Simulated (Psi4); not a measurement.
# InH2Cl (SMILES [H][In]([H])[Cl]) at CAM-B3LYP/def2-SVP (core potential, sweep point 6)

Aim: the vertical ionisation energy of InH2Cl at CAM-B3LYP/def2-SVP (core potential, sweep point 6), from 2 runs. 

The calculation is run with Psi4 1.11.

4 further runs of the same task are left out: 4 set aside as unsound or not needed.

## 1. Starting point

InH2Cl: 4 atoms, total charge 0, spin state singlet. SMILES: `[H][In]([H])[Cl]`. Geometry: a GFN2-xTB relaxation, a rough one for these elements and not checked as a minimum.

Bond lengths: In1–Cl4 2.278 Å, In1–H2 1.713 Å, In1–H3 1.713 Å. Angles: H2–In1–Cl4 120.3°, H3–In1–Cl4 120.3°, H2–In1–H3 119.4°.

## 2. A single-point energy at CAM-B3LYP/def2-SVP (core potential, sweep point 6)

File calc.inp:

```
memory 1.6 GB

molecule molecule1 {
  0 1
  In     0.070210     0.117850    -0.000370
  H      1.783010     0.101380     0.011370
  H     -0.755080     1.618480    -0.019870
  Cl    -1.098140    -1.837720     0.008870
  symmetry c1
}

set {
  basis                def2-SVP
  puream               true
  scf_type             pk
  dft_radial_points    99
  dft_spherical_points 590
}

result, w = energy("cam-b3lyp", return_wfn=True)
print_variables()
```

Started as:

```sh
$ psi4 calc.inp calc.out -n 1
```

calc.out, shortened:

```text
[...]
    !!!  WARNING: ECP capability is in beta. Please check occupations closely.  !!!
[...]
  Running in c1 symmetry.
[...]
  Nuclear repulsion =  101.265289562941149
[...]
  Multiplicity = 1
[...]
  Nalpha       = 20
  Nbeta        = 20
[...]
    Number of basis functions: 54
[...]
   @RKS iter   1:  -651.34823311299590   -1.11808e+00   5.23046e-03 ADIIS/DIIS
[...]
   @RKS iter   7:  -651.39316878210138   -2.18689e-08   4.67405e-07 DIIS
[...]
    Orbital Energies [Eh]
    ---------------------
    Doubly Occupied:
       1A   -101.549252     2A     -9.504361     3A     -7.271408
       4A     -7.266489     5A     -7.265263     6A     -4.775857
       7A     -3.186420     8A     -3.177602     9A     -3.173984
      10A     -0.904353    11A     -0.865868    12A     -0.864781
      13A     -0.862495    14A     -0.860451    15A     -0.828052
      16A     -0.512330    17A     -0.395422    18A     -0.392654
      19A     -0.376233    20A     -0.342647
[...]
  @RKS Final Energy:  -651.39316878210138
   => Energetics <=
    Nuclear Repulsion Energy =            101.2652895629411489
    One-Electron Energy =               -1173.3064257694963999
    Two-Electron Energy =                 454.8066226851049123
    DFT Exchange-Correlation Energy =     -34.1586552606511162
    Empirical Dispersion Energy =           0.0000000000000000
    VV10 Nonlocal Energy =                  0.0000000000000000
    Total Energy =                       -651.3931687821013838
[...]
 Multipole Moments:
 ------------------------------------------------------------------------------------
     Multipole            Electronic (a.u.)      Nuclear  (a.u.)        Total (a.u.)
 ------------------------------------------------------------------------------------
 L = 1.  Multiply by 2.5417464519 to convert [e a0] to [Debye]
 Dipole X            :         16.3182771          -15.9692307            0.3490464
 Dipole Y            :         27.3160991          -26.7309688            0.5851303
 Dipole Z            :         -0.1276998            0.1252654           -0.0024344
 Magnitude           :                                                    0.6813346
[...]
```

Run time: 5.4 s. Hardware: 1 thread of Intel Xeon Platinum 8488C (Sapphire Rapids), shared host; peak memory 0.54 GiB.

## 3. The doublet cation

File input.inp:

```
memory 1600 MB

molecule {
  1 2
  In     0.070210     0.117850    -0.000370
  H      1.783010     0.101380     0.011370
  H     -0.755080     1.618480    -0.019870
  Cl    -1.098140    -1.837720     0.008870
  symmetry c1
}

set basis def2-SVP
set reference uks
set puream true
set scf_type pk
set dft_radial_points 99
set dft_spherical_points 590
set maxiter 150

result, w = energy('cam-b3lyp', return_wfn=True)
print_variables()
```

Started as:

```sh
$ psi4 -n 1 input.inp input.out
```

input.out, shortened:

```text
[...]
    !!!  WARNING: ECP capability is in beta. Please check occupations closely.  !!!
[...]
  Running in c1 symmetry.
[...]
  Nuclear repulsion =  101.265289562941149
[...]
  Multiplicity = 2
[...]
  Nalpha       = 20
  Nbeta        = 19
[...]
    Number of basis functions: 54
[...]
   @UKS iter   1:  -650.97376556694542   -7.43610e-01   4.01288e-03 DIIS/ADIIS
[...]
   @UKS iter  10:  -651.00734627034956   -3.81759e-07   8.55015e-07 DIIS
[...]
   @S^2 Observed:                7.735169935E-01
[...]
    Orbital Energies [Eh]
    ---------------------
    Alpha Occupied:
       1A   -101.824730     2A     -9.777909     3A     -7.546483
       4A     -7.542437     5A     -7.537034     6A     -5.033057
       7A     -3.439434     8A     -3.435106     9A     -3.434797
      10A     -1.163902    11A     -1.124106    12A     -1.123453
      13A     -1.116911    14A     -1.116135    15A     -1.087218
      16A     -0.771619    17A     -0.665019    18A     -0.651464
      19A     -0.621415    20A     -0.621386
    Alpha Virtual:
      21A     -0.243352    22A     -0.219862    23A     -0.125408
      24A     -0.085400    25A     -0.036184    26A     -0.007703
[...]
  @UKS Final Energy:  -651.00734627034956
   => Energetics <=
    Nuclear Repulsion Energy =            101.2652895629411489
    One-Electron Energy =               -1162.9599982859235752
    Two-Electron Energy =                 444.6417907689889830
    DFT Exchange-Correlation Energy =     -33.9544283163561502
    Empirical Dispersion Energy =           0.0000000000000000
    VV10 Nonlocal Energy =                  0.0000000000000000
    Total Energy =                       -651.0073462703494442
[...]
 Multipole Moments:
 ------------------------------------------------------------------------------------
     Multipole            Electronic (a.u.)      Nuclear  (a.u.)        Total (a.u.)
 ------------------------------------------------------------------------------------
 L = 1.  Multiply by 2.5417464519 to convert [e a0] to [Debye]
 Dipole X            :         16.4320653          -15.9692307            0.4628346
 Dipole Y            :         27.5049760          -26.7309688            0.7740072
 Dipole Z            :         -0.1288362            0.1252654           -0.0035708
 Magnitude           :                                                    0.9018403
[...]
```

It took 8.4 s on 1 thread of Intel Xeon Platinum 8488C (Sapphire Rapids), shared host; peak memory 0.54 GiB.

## 4. Outcome

Level: CAM-B3LYP/def2-SVP (core potential, sweep point 6).

| quantity | value |
| --- | --- |
| singlet InH2Cl: total energy | -651.39317 Eh |
| singlet InH2Cl: dipole moment | 1.73 D |
| singlet InH2Cl: HOMO energy | -9.32 eV |
| singlet InH2Cl: LUMO energy | -0.95 eV |
| singlet InH2Cl: HOMO–LUMO gap | 8.37 eV |
| doublet cation: total energy | -651.00735 Eh |
| doublet cation: HOMO energy (highest over α and β) | -16.07 eV |
| doublet cation: LUMO energy (lowest over α and β) | -11.66 eV |
| doublet cation: ⟨S²⟩ | 0.774 |
| vertical ionisation energy (to the doublet cation) | 10.499 eV |

**Reading.** Removing an electron at fixed nuclei costs 10.50 eV (1013 kJ/mol). The negative HOMO energy of the first species, 9.32 eV, lies 1.17 eV below that difference.
